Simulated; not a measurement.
# MoIr3: from a guess to a relaxed structure

The task: take a trial cell of MoIr3 to zero force and stress.

Computed with an electronic-structure code (DFT PBE, scalar-relativistic, plane waves, PAW, unless a step's input says otherwise).

### 1 Starting point

It takes space group Fm-3m (No. 225, cubic). Conventional cell: a = 6.342 Å, b = 6.342 Å, c = 6.342 Å, α = 90.00°, β = 90.00°, γ = 90.00°. Mo (site symmetry m-3m) has 8 Ir at 2.75 Å as nearest neighbours. Ir (site symmetry -43m) has 4 Mo at 2.75 Å and 4 Ir at 2.75 Å as nearest neighbours. Ir (site symmetry m-3m) has 8 Ir at 2.75 Å as nearest neighbours.

As a file:

```cif
data_structure
_symmetry_space_group_name_H-M 'Fm-3m'
_symmetry_Int_Tables_number 225
_cell_length_a 6.3424
_cell_length_b 6.3424
_cell_length_c 6.3424
_cell_angle_alpha 90.000
_cell_angle_beta 90.000
_cell_angle_gamma 90.000
_cell_volume 255.13
loop_
_atom_site_label
_atom_site_type_symbol
_atom_site_symmetry_multiplicity
_atom_site_Wyckoff_symbol
_atom_site_fract_x
_atom_site_fract_y
_atom_site_fract_z
_atom_site_occupancy
Mo1 Mo 4 a 0.00000 0.00000 0.00000 1
Ir1 Ir 8 c 0.25000 0.75000 0.75000 1
Ir2 Ir 4 b 0.50000 0.00000 0.00000 1
```

Recipe of the guess: random cell by space group and Wyckoff sites (Fm-3m, No. 225). Its size is a rough estimate.

### 2 The guess as it stands, on a coarse mesh

input.yaml reads:

```yaml
crystal:
  lattice:
    - [0.0, 3.17119022, 3.17119022]
    - [3.17119022, 0.0, 3.17119022]
    - [3.17119022, 3.17119022, 0.0]
  atoms:
    - { symbol: Mo, position: [0.0, 0.0, 0.0] }
    - { symbol: Ir, position: [0.25, 0.25, 0.25] }
    - { symbol: Ir, position: [0.75, 0.75, 0.75] }
    - { symbol: Ir, position: [0.5, 0.5, 0.5] }
basis:
  ecutwfc: 420
kpoints:
  mp_grid: { grid: [6, 6, 6] }
hamiltonian:
  xc: pbe
scf:
  occupations: { method: gaussian, width: 0.1 }
  lower_state_search: "off"
output:
  forces: true
  stress: true
  eigenvalues: true
```

On the command line:

```bash
dft run input.yaml --threads 1 --pin off --max-ram 2560MiB --backend cpu --events-out ev --progress --plain --runs-dir out
```

What it wrote, shortened:

```text
Warning: RAYON_NUM_THREADS=1 ignored (pool sized by the plan → 1); use --threads N
[...]
Pseudopotentials: kind: paw
Pseudopotential: Mo, paw, valence charge 14, recommended cutoff 420 eV (normal), Mo.paw
Pseudopotential: Ir, paw, valence charge 17, recommended cutoff 420 eV (normal), Ir.paw
Functional definition: PBE
[...]
Crystal: 4 atoms, lattice volume = 63.782 Å³
Basis set: ecut = 420 eV, 1243 PW (Γ), exchange–correlation on 60×60×60 points (8 copies of the dense FFT grid, shifted against one another)
Bands: 39, of which v1, the nominal top of the filled ones, is band 33 counted from 1 (32 counted from 0)
Symmetry: 48 space group operations
Space group: Fm-3m (ITA 225), of the structure as read, at distance tolerance 4.0e-5 Å
[...]
SCF converged after 6 iterations
Free energy (F): -40760.588251 eV
[...]
E sigma→0 (E₀):  -40760.575321 eV
Entropy (-TS):   -0.025861 eV (-6.465 meV/atom)
Fermi energy:    21.684576 eV
[...]
--- Forces (eV/Å), atoms counted from 1 ---
  atom   1  Mo    -0.00000000    -0.00000000    -0.00000000
  atom   2  Ir     0.00000000     0.00000000     0.00000000
  atom   3  Ir     0.00000000     0.00000000     0.00000000
  atom   4  Ir     0.00000000     0.00000000    -0.00000000
[...]
--- Stress (GPa, compression-positive) ---
      -13.413570       0.000000       0.000000
        0.000000     -13.413570       0.000000
       -0.000000      -0.000000     -13.413570
  P = ⅓ Tr σ = -13.4136 GPa (-134.136 kbar)
--- Band table (eV; the first three rows and the last of 16) ---
[...]
```

It took 2.9 s on 1 thread of Intel Xeon Platinum 8259CL at 2.50GHz (Skylake/Cascade Lake), shared host; peak memory 0.39 GiB.

From the probe: pressure -13.4 GPa, largest force 0.00 eV/Å, gap on this mesh none (metal). A cheap, loose relaxation comes first.

### 3 Coarse relaxation

input.yaml, as its differences from that of step 2:

```diff
@@ -23 +23,6 @@
   eigenvalues: true
+relax:
+  adjacent_minimum: "off"
+  f_tol: 0.04
+  max_steps: 70
+  cell: { stress_tol: 0.4 }
```

On the command line:

```bash
dft run input.yaml --threads 1 --pin off --max-ram 2560MiB --backend cpu --events-out ev --progress --plain --runs-dir out
```

What it wrote:

```text
Warning: RAYON_NUM_THREADS=1 ignored (pool sized by the plan → 1); use --threads N
Engine: dft, x86_64-unknown-linux-gnu
[... 4 set-up lines as earlier in the session ...]
  parameter kappa = 0.804
  parameter beta = 0.06672455060314922
  exchange = pbe_x(kappa = kappa, mu = beta*pi^2/3)
  correlation = pbe_c(beta = beta)
Crystal: 4 atoms, lattice volume = 63.782 Å³
Basis set: ecut = 420 eV, 1243 PW (Γ), exchange–correlation on 60×60×60 points (8 copies of the dense FFT grid, shifted against one another)
Bands: 39, of which v1, the nominal top of the filled ones, is band 33 counted from 1 (32 counted from 0)
[... 2 set-up lines as earlier in the session ...]
k-points: 16 of 216
Non-local potential: Mo, projectors of the file, l = 0: 3, l = 1: 2, l = 2: 2, l = 3: 1
Non-local potential: Ir, projectors of the file, l = 0: 3, l = 1: 2, l = 2: 2, l = 3: 1
PAW form: soft (Blöchl's): semilocal exchange-correlation on the pseudo side does not see the compensation charge
PAW one-centre angular grid: Mo, 590 points (default); XC on 64 Gauss nodes
PAW one-centre angular grid: Ir, 590 points (default); XC on 64 Gauss nodes
Initial density: superposition of atomic densities (neutral atoms: chi_scale 0, normalization atom), corrected by the library's trained network
Initial wavefunctions: pseudopotential atomic-orbital guess
Functional: x = pbe(κ = 0.804, μ = 0.2195149727645171), c = pbe(β = 0.06672455060314922)
SCF iter   1: F=—  HF=-40760.596872 eV  |F-HF|=—  |Δ(HF+E_count)|=         —  Δρ=1.28e-2  dr2=1.86e-1  ethr=1.77e-3  ⟨swp⟩=5.1  Hψ=1985  notcnv=0
preconditioner: auto → Kerker (q_TF=auto, 2.737 Å⁻¹)  [metal: Δε(μ)=0.038 eV  Ē_g=5.040 eV  σ=0.100 eV  W_gap=0.21  n_scr=14 (ndim 8)  ℏωp=26.7 eV  f_vac=0.000  D(μ)=4.86/eV (n_scr^D=58)]
SCF iter   2: F=—  HF=-40760.590556 eV  |F-HF|=—  |Δ(HF+E_count)|=   6.32e-3  Δρ=6.18e-3  dr2=4.48e-2  ethr=2.86e-4  ⟨swp⟩=1.0  Hψ=752  notcnv=0
SCF iter   3: F=—  HF=-40760.588220 eV  |F-HF|=—  |Δ(HF+E_count)|=   2.34e-3  Δρ=6.66e-4  dr2=1.79e-4  ethr=6.90e-5  ⟨swp⟩=1.6  Hψ=624  notcnv=0
SCF iter   4: F=—  HF=-40760.588258 eV  |F-HF|=—  |Δ(HF+E_count)|=   3.86e-5  Δρ=1.28e-4  dr2=1.84e-5  ethr=2.76e-7  ⟨swp⟩=2.1  Hψ=901  notcnv=0
SCF iter   5: F=—  HF=-40760.588251 eV  |F-HF|=—  |Δ(HF+E_count)|=   7.20e-6  Δρ=2.88e-5  dr2=5.67e-7  ethr=2.83e-8  ⟨swp⟩=1.1  Hψ=606  notcnv=0
SCF iter   6: F=-40760.588251 eV  HF=-40760.588251 eV  |F-HF|=4.67e-9  |Δ(HF+E_count)|=   1.29e-8  Δρ=7.05e-6  dr2=1.86e-8  ethr=1.54e-10  ⟨swp⟩=7.4  Hψ=2192  notcnv=0
SCF 1 converged in 6 iterations: F = -40760.588251 eV  dr2 = 1.86e-8
relax step   1: F+E_penalty+E_count = -40760.58825087 eV  Δ(F+E_penalty+E_count) = +0.000e0 eV  max|allowed force component| = 3.123e-17 eV/Å  Δτ_max = 0.0000 Å  P = -13.414 GPa  Ω = 63.782 Å³  (6 SCF iters, dr2 threshold 1.00e-7 eV, accepted)
Crystal: 4 atoms, lattice volume = 54.901 Å³
Basis set: ecut = 420 eV, 1067 PW (Γ), exchange–correlation on 60×60×60 points (8 copies of the dense FFT grid, shifted against one another)
Initial density: handed on by an earlier stage of this run
Initial wavefunctions: those handed on with the density
iter 1 solved again at ethr=4.61e-5 eV; its pass at ethr=3.10e-3 eV (dr2=3.00e-2 eV) is discarded
SCF iter   1: F=—  HF=-40760.114454 eV  |F-HF|=—  |Δ(HF+E_count)|=         —  Δρ=7.57e-3  dr2=2.96e-2  ethr=4.61e-5  ⟨swp⟩=1.0  Hψ=3166  notcnv=0
preconditioner: auto → Kerker (q_TF=auto, 2.806 Å⁻¹)  [metal: Δε(μ)=0.051 eV  Ē_g=6.147 eV  σ=0.100 eV  W_gap=0.28  n_scr=14 (ndim 8)  ℏωp=28.8 eV  f_vac=0.000  D(μ)=3.95/eV (n_scr^D=58)]
SCF iter   2: F=—  HF=-40760.114425 eV  |F-HF|=—  |Δ(HF+E_count)|=   2.97e-5  Δρ=4.52e-3  dr2=1.19e-2  ethr=4.56e-5  ⟨swp⟩=1.0  Hψ=624  notcnv=0
SCF iter   3: F=—  HF=-40760.114213 eV  |F-HF|=—  |Δ(HF+E_count)|=   2.12e-4  Δρ=5.94e-4  dr2=3.67e-4  ethr=1.84e-5  ⟨swp⟩=1.4  Hψ=632  notcnv=0
SCF iter   4: F=—  HF=-40760.114191 eV  |F-HF|=—  |Δ(HF+E_count)|=   2.24e-5  Δρ=9.24e-5  dr2=3.24e-6  ethr=5.64e-7  ⟨swp⟩=1.7  Hψ=658  notcnv=0
iter 5 did not close the SCF: its close was put off for the readings that it lacked (scf_convergence_deferred on its scf_iter line)
SCF iter   5: F=-40760.114191 eV  HF=-40760.114191 eV  |F-HF|=3.92e-8  |Δ(HF+E_count)|=   7.43e-7  Δρ=2.02e-5  dr2=1.33e-7  ethr=4.98e-9  ⟨swp⟩=2.0  Hψ=936  notcnv=0
SCF iter   6: F=-40760.114191 eV  HF=-40760.114191 eV  |F-HF|=2.44e-9  |Δ(HF+E_count)|=   5.21e-9  Δρ=3.77e-6  dr2=6.46e-9  ethr=2.05e-10  ⟨swp⟩=1.9  Hψ=2021  notcnv=0
SCF 2 converged in 6 iterations: F = -40760.114191 eV  dr2 = 6.46e-9
relax step   2: F+E_penalty+E_count = -40760.11419146 eV  Δ(F+E_penalty+E_count) = +4.741e-1 eV  max|allowed force component| = 1.064e-16 eV/Å  Δτ_max = 0.0000 Å  P = +37.921 GPa  Ω = 54.901 Å³  energy of the carried Pulay correction = +3.616e-3 eV  (6 SCF iters, dr2 threshold 4.00e-7 eV, rejected (line search))
Crystal: 4 atoms, lattice volume = 61.196 Å³
iter 1 solved again at ethr=3.01e-5 eV; its pass at ethr=3.10e-3 eV (dr2=1.96e-2 eV) is discarded
SCF iter   1: F=—  HF=-40760.722399 eV  |F-HF|=—  |Δ(HF+E_count)|=         —  Δρ=5.59e-3  dr2=1.96e-2  ethr=3.01e-5  ⟨swp⟩=2.2  Hψ=2796  notcnv=0
preconditioner: auto → Kerker (q_TF=auto, 2.756 Å⁻¹)  [metal: Δε(μ)=0.039 eV  Ē_g=5.288 eV  σ=0.100 eV  W_gap=0.22  n_scr=14 (ndim 8)  ℏωp=27.3 eV  f_vac=0.000  D(μ)=4.95/eV (n_scr^D=58)]
SCF iter   2: F=—  HF=-40760.722936 eV  |F-HF|=—  |Δ(HF+E_count)|=   5.37e-4  Δρ=3.31e-3  dr2=7.80e-3  ethr=3.01e-5  ⟨swp⟩=1.0  Hψ=624  notcnv=0
SCF iter   3: F=—  HF=-40760.723010 eV  |F-HF|=—  |Δ(HF+E_count)|=   7.41e-5  Δρ=5.11e-4  dr2=3.45e-4  ethr=1.20e-5  ⟨swp⟩=1.2  Hψ=627  notcnv=0
SCF iter   4: F=—  HF=-40760.722983 eV  |F-HF|=—  |Δ(HF+E_count)|=   2.72e-5  Δρ=7.42e-5  dr2=2.15e-6  ethr=5.31e-7  ⟨swp⟩=1.4  Hψ=632  notcnv=0
SCF iter   5: F=—  HF=-40760.722979 eV  |F-HF|=—  |Δ(HF+E_count)|=   3.42e-6  Δρ=1.68e-5  dr2=1.33e-7  ethr=3.31e-9  ⟨swp⟩=2.2  Hψ=1011  notcnv=0
SCF iter   6: F=—  HF=-40760.722979 eV  |F-HF|=—  |Δ(HF+E_count)|=   1.33e-8  Δρ=4.33e-6  dr2=7.50e-9  ethr=2.05e-10  ⟨swp⟩=2.1  Hψ=1033  notcnv=0
SCF iter   7: F=-40760.722979 eV  HF=-40760.722979 eV  |F-HF|=3.93e-10  |Δ(HF+E_count)|=  5.82e-11  Δρ=7.52e-7  dr2=5.33e-10  ethr=3.94e-12  ⟨swp⟩=4.0  Hψ=1886  notcnv=0
SCF 3 converged in 7 iterations: F = -40760.722979 eV  dr2 = 5.33e-10
relax step   3: F+E_penalty+E_count = -40760.72297909 eV  Δ(F+E_penalty+E_count) = -1.347e-1 eV  max|allowed force component| = 5.089e-17 eV/Å  Δτ_max = 0.0000 Å  P = -2.706 GPa  Ω = 61.196 Å³  energy of the carried Pulay correction = +9.996e-4 eV  (7 SCF iters, accepted)
Crystal: 4 atoms, lattice volume = 60.575 Å³
iter 1 solved again at ethr=3.50e-7 eV; its pass at ethr=3.10e-3 eV (dr2=2.27e-4 eV) is discarded
SCF iter   1: F=—  HF=-40760.727974 eV  |F-HF|=—  |Δ(HF+E_count)|=         —  Δρ=5.58e-4  dr2=2.32e-4  ethr=3.50e-7  ⟨swp⟩=2.0  Hψ=2580  notcnv=0
preconditioner: auto → Kerker (q_TF=auto, 2.761 Å⁻¹)  [metal: Δε(μ)=0.029 eV  Ē_g=5.373 eV  σ=0.100 eV  W_gap=0.16  n_scr=14 (ndim 8)  ℏωp=27.4 eV  f_vac=0.000  D(μ)=4.74/eV (n_scr^D=58)]
SCF iter   2: F=—  HF=-40760.727964 eV  |F-HF|=—  |Δ(HF+E_count)|=   1.02e-5  Δρ=3.32e-4  dr2=9.08e-5  ethr=3.50e-7  ⟨swp⟩=1.0  Hψ=624  notcnv=0
SCF iter   3: F=—  HF=-40760.727960 eV  |F-HF|=—  |Δ(HF+E_count)|=   4.45e-6  Δρ=4.46e-5  dr2=2.34e-6  ethr=1.40e-7  ⟨swp⟩=1.4  Hψ=631  notcnv=0
iter 4 did not close the SCF: its close was put off for the readings that it lacked (scf_convergence_deferred on its scf_iter line)
SCF iter   4: F=-40760.727960 eV  HF=-40760.727960 eV  |F-HF|=8.57e-9  |Δ(HF+E_count)|=   1.99e-7  Δρ=7.75e-6  dr2=2.58e-8  ethr=3.59e-9  ⟨swp⟩=1.6  Hψ=648  notcnv=0
iter 5 did not close the SCF: its close was put off for the readings that it lacked (scf_convergence_deferred on its scf_iter line)
SCF iter   5: F=-40760.727960 eV  HF=-40760.727960 eV  |F-HF|=8.37e-10  |Δ(HF+E_count)|=   4.14e-9  Δρ=1.80e-6  dr2=1.65e-9  ethr=3.97e-11  ⟨swp⟩=2.2  Hψ=978  notcnv=0
SCF iter   6: F=-40760.727960 eV  HF=-40760.727960 eV  |F-HF|=1.46e-11  |Δ(HF+E_count)|=  2.84e-10  Δρ=4.67e-7  dr2=8.55e-11  ethr=2.54e-12  ⟨swp⟩=1.0  Hψ=1627  notcnv=0
SCF 4 converged in 6 iterations: F = -40760.727960 eV  dr2 = 8.55e-11
relax step   4: F+E_penalty+E_count = -40760.72795963 eV  Δ(F+E_penalty+E_count) = -4.981e-3 eV  max|allowed force component| = 9.714e-17 eV/Å  Δτ_max = 0.0000 Å  P = +0.292 GPa  Ω = 60.575 Å³  energy of the carried Pulay correction = +1.246e-3 eV  (6 SCF iters, dr2 threshold 4.00e-7 eV, accepted)
Initial wavefunctions: pseudopotential atomic-orbital guess (no wavefunctions were taken with the density)
iter 1 solved again at ethr=8.22e-8 eV; its pass at ethr=3.10e-3 eV (dr2=5.34e-5 eV) is discarded
SCF iter   1: F=—  HF=-40760.726421 eV  |F-HF|=—  |Δ(HF+E_count)|=         —  Δρ=1.66e-4  dr2=2.71e-6  ethr=8.22e-8  ⟨swp⟩=3.0  Hψ=3562  notcnv=0
preconditioner: auto → Kerker (q_TF=auto, 2.761 Å⁻¹)  [metal: Δε(μ)=0.030 eV  Ē_g=5.371 eV  σ=0.100 eV  W_gap=0.17  n_scr=14 (ndim 8)  ℏωp=27.4 eV  f_vac=0.000  D(μ)=4.75/eV (n_scr^D=58)]
SCF iter   2: F=—  HF=-40760.726427 eV  |F-HF|=—  |Δ(HF+E_count)|=   6.35e-6  Δρ=8.79e-5  dr2=7.16e-7  ethr=4.17e-9  ⟨swp⟩=1.2  Hψ=751  notcnv=0
iter 3 did not close the SCF: its close was put off for the readings that it lacked (scf_convergence_deferred on its scf_iter line)
SCF iter   3: F=-40760.726427 eV  HF=-40760.726427 eV  |F-HF|=1.16e-9  |Δ(HF+E_count)|=   1.04e-7  Δρ=3.76e-6  dr2=2.02e-9  ethr=1.10e-9  ⟨swp⟩=3.0  Hψ=1144  notcnv=0
iter 4 did not close the SCF: its close was put off for the readings that it lacked (scf_convergence_deferred on its scf_iter line)
SCF iter   4: F=-40760.726427 eV  HF=-40760.726427 eV  |F-HF|=7.28e-12  |Δ(HF+E_count)|=   1.54e-9  Δρ=6.02e-7  dr2=1.14e-10  ethr=3.11e-12  ⟨swp⟩=2.0  Hψ=878  notcnv=0
iter 5 did not close the SCF: its close was put off for the readings that it lacked (scf_convergence_deferred on its scf_iter line)
SCF iter   5: F=-40760.726427 eV  HF=-40760.726427 eV  |F-HF|=1.46e-11  |Δ(HF+E_count)|=  2.91e-11  Δρ=1.57e-7  dr2=8.92e-12  ethr=1.00e-12  ⟨swp⟩=1.0  Hψ=624  notcnv=0
iter 6 did not close the SCF: its close was put off for the readings that it lacked (scf_convergence_deferred on its scf_iter line)
SCF iter   6: F=-40760.726427 eV  HF=-40760.726427 eV  |F-HF|=7.28e-12  |Δ(HF+E_count)|=  2.18e-11  Δρ=1.73e-8  dr2=1.40e-13  ethr=1.00e-12  ⟨swp⟩=1.0  Hψ=624  notcnv=0
SCF iter   7: F=-40760.726427 eV  HF=-40760.726427 eV  |F-HF|=1.46e-11  |Δ(HF+E_count)|=  7.28e-12  Δρ=4.21e-9  dr2=6.33e-15  ethr=1.00e-12  ⟨swp⟩=1.1  Hψ=1322  notcnv=0
SCF 5 converged in 7 iterations: F = -40760.726427 eV  dr2 = 6.33e-15
relax step   5: F+E_penalty+E_count = -40760.72642733 eV  Δ(F+E_penalty+E_count) = +1.532e-3 eV  max|allowed force component| = 7.864e-17 eV/Å  Δτ_max = 0.0000 Å  P = +0.323 GPa  Ω = 60.575 Å³  stress off target by 3.23e-1 GPa  SCF on the basis re-selected at this cell (its energy is not comparable with the rows above)  (7 SCF iters)
basis re-selected at this cell: Δ(F+E_penalty+E_count) = +1.532e-3 eV, ΔP = +0.031 GPa vs the last step (what re-selecting the basis moved, of the pressure what is left beyond the Pulay correction that the steps carried, after the strain that the cell walked since its last selection, with what the two solves' SCF thresholds leave and, on support functions, any second-order correction that the steps lacked; it is no measure of the basis error at this ecutwfc). This SCF's stress stands 3.23e-1 GPa from its target on what of the cell is left free (relax.cell.stress_tol is 4.00e-1 GPa) and its largest allowed force component is 7.86e-17 eV/Å (relax.f_tol is 4.00e-2 eV/Å): within both
SCF converged after 7 iterations
Free energy (F): -40760.726427 eV
Harris-Foulkes:  -40760.726427 eV  (|F-HF|=1.46e-11)
Internal energy: -40760.702681 eV  (E = F + TS)
E sigma→0 (E₀):  -40760.714554 eV
Entropy (-TS):   -0.023746 eV (-5.937 meV/atom)
Fermi energy:    23.135873 eV
--- Per-component energies (eV) ---
  E_band       = -381.123710
  E_kinetic    = 2308.523387
  E_local      = -4247.750796  (includes V_loc(G=0)·N_el)
  E_nonlocal   = 361.848828
  E_hartree    = 1581.876674
  E_xc         = -986.022925
  E_vxc        = -1127.396674  (∫ρ·V_xc dr)
  E_paw        = -30871.864109  (= ΣΔE_a)
  E_vpaw       = -840.102024  (= ΣTr[D̂ρ^β])
  E_aug_tail   = 0.000221  (compensation charges beyond the density's cutoff)
  E_ewald      = -8907.313962
  E_smearing   = -0.023746  (= −TS)
  E_closure    = -0.000000  (closes the sum)
  Σ components = -40760.726427   (vs F -40760.726427, Δ=0.00e0)
--- Forces (eV/Å), atoms counted from 1 ---
  atom   1  Mo     0.00000000     0.00000000     0.00000000
  atom   2  Ir     0.00000000     0.00000000     0.00000000
  atom   3  Ir    -0.00000000    -0.00000000     0.00000000
  atom   4  Ir     0.00000000    -0.00000000    -0.00000000
  max |Σ_I F_I| component: 5.55e-17 eV/Å
--- Stress (GPa, compression-positive) ---
        0.322893      -0.000000      -0.000000
        0.000000       0.322893       0.000000
       -0.000000       0.000000       0.322893
  P = ⅓ Tr σ = 0.3229 GPa (3.229 kbar)
--- Band table (eV; the first three rows and the last of 16) ---
  k-point 0: bands = ["-69.1398", "-69.1284", "-68.7044", "-38.4307", "-26.0670", "-26.0670", "-26.0670", "-26.0518", "-26.0518", "-26.0518", "-25.5568", "-25.5568", "-25.5568", "-12.4920", "-12.4920", "-12.4920", "13.4988", "16.6669", "16.6669", "18.8485", "18.8485", "18.8485", "19.1286", "19.1286", "19.1286", "20.2243", "20.2243", "20.2243", "22.8637", "22.8637", "23.0890", "23.0890", "24.6895", "24.6895", "25.2890", "25.2890", "25.2890", "28.1223", "30.4832"]
  k-point 1: bands = ["-69.1387", "-69.1290", "-68.7049", "-38.4310", "-26.0952", "-26.0816", "-26.0816", "-26.0416", "-26.0416", "-26.0167", "-25.5632", "-25.5524", "-25.5524", "-12.4943", "-12.4914", "-12.4914", "13.9494", "16.9534", "16.9534", "18.0973", "18.6202", "18.6202", "19.3330", "19.3422", "19.3422", "20.0810", "20.0810", "20.6237", "22.7574", "22.7574", "23.0808", "23.0808", "23.6511", "24.4964", "24.4964", "24.9869", "24.9869", "28.8285", "30.0152"]
  k-point 2: bands = ["-69.1361", "-69.1306", "-68.7059", "-38.4317", "-26.0986", "-26.0986", "-26.0953", "-26.0335", "-26.0335", "-26.0070", "-25.5722", "-25.5437", "-25.5437", "-12.4985", "-12.4903", "-12.4903", "15.1422", "17.7255", "17.7255", "17.8148", "18.4295", "18.5522", "18.5522", "19.2709", "19.2709", "19.6249", "19.6249", "20.6836", "22.2718", "22.6708", "22.6708", "23.1106", "23.1106", "23.9829", "23.9829", "24.4757", "24.4757", "27.5207", "29.7305"]
  k-point 15: bands = ["-69.1335", "-69.1321", "-68.7070", "-38.4324", "-26.1675", "-26.1297", "-26.0827", "-26.0367", "-25.9788", "-25.9744", "-25.5890", "-25.5424", "-25.5244", "-12.5008", "-12.4901", "-12.4856", "16.5078", "16.6209", "17.1202", "17.6591", "18.6513", "18.6529", "19.1527", "19.6581", "19.6796", "19.9029", "20.8242", "21.3003", "21.8180", "21.8938", "22.4399", "22.8046", "23.4365", "23.9580", "23.9953", "24.4827", "25.2206", "25.3795", "25.3886"]
--- Relaxed structure (4 steps of the walk, 3 accepted, 1 SCFs on fresh bases) ---
  F+E_penalty+E_count = -40760.72642733 eV   max|allowed force component| = 7.864e-17 eV/Å   (the final SCF, on the basis selected at the relaxed cell)
  cell:  # Å, volume = 60.5753 Å³
    - [-4.71321913042842e-34, 3.1171328266849962, 3.1171328266849962]
    - [3.1171328266849962, -2.547686016447795e-34, 3.1171328266849962]
    - [3.1171328266849962, 3.1171328266849962, -2.6750703172701844e-34]
  atoms:
    - { symbol: Mo, position: [3.9489694032797893e-36, -2.4761372603794424e-36, -3.7908129315589466e-36] }
    - { symbol: Ir, position: [0.25, 0.25, 0.25] }
    - { symbol: Ir, position: [0.7500000000000001, 0.7500000000000001, 0.7500000000000001] }
    - { symbol: Ir, position: [0.5, 0.5, 0.5] }
```

Wall time 16 s (1 thread of Intel Xeon Platinum 8259CL at 2.50GHz (Skylake/Cascade Lake), shared host); peak memory 0.39 GiB.

Relaxation path:

| step | E - E(step 1) (eV/cell) | largest force component (eV/Å) | pressure (GPa) | volume (Å³) |
| --- | --- | --- | --- | --- |
| 1 | 0.0000 | 0.0000 | -13.41 | 63.78 |
| 2 | 0.4741 | 0.0000 | 37.92 | 54.90 |
| 3 | -0.1347 | 0.0000 | -2.71 | 61.20 |
| 4 | -0.1397 | 0.0000 | 0.29 | 60.58 |
| 5 | -0.1382 | 0.0000 | 0.32 | 60.58 |

Step 1 is the start. Step 5 repeats the geometry before it on a plane-wave basis chosen anew for that cell, so its energy need not be comparable with the rows above. Step 2 was tried and not accepted.

Lengths and angles in the start's conventional setting:

|  | before | after | change |
| --- | --- | --- | --- |
| a (Å) | 6.342 | 6.234 | -1.7 % |
| b (Å) | 6.342 | 6.234 | -1.7 % |
| c (Å) | 6.342 | 6.234 | -1.7 % |
| volume (Å³/atom) | 15.95 | 15.14 | -5.0 % |
| shortest distance (Å) | 2.746 | 2.700 | -1.7 % |
| space group (0.01 Å) | Fm-3m | Fm-3m | same |

Forces and stress were held to the start's 48 operations: a distortion of lower symmetry was not tested.

(Continued in part 2 of 3.)
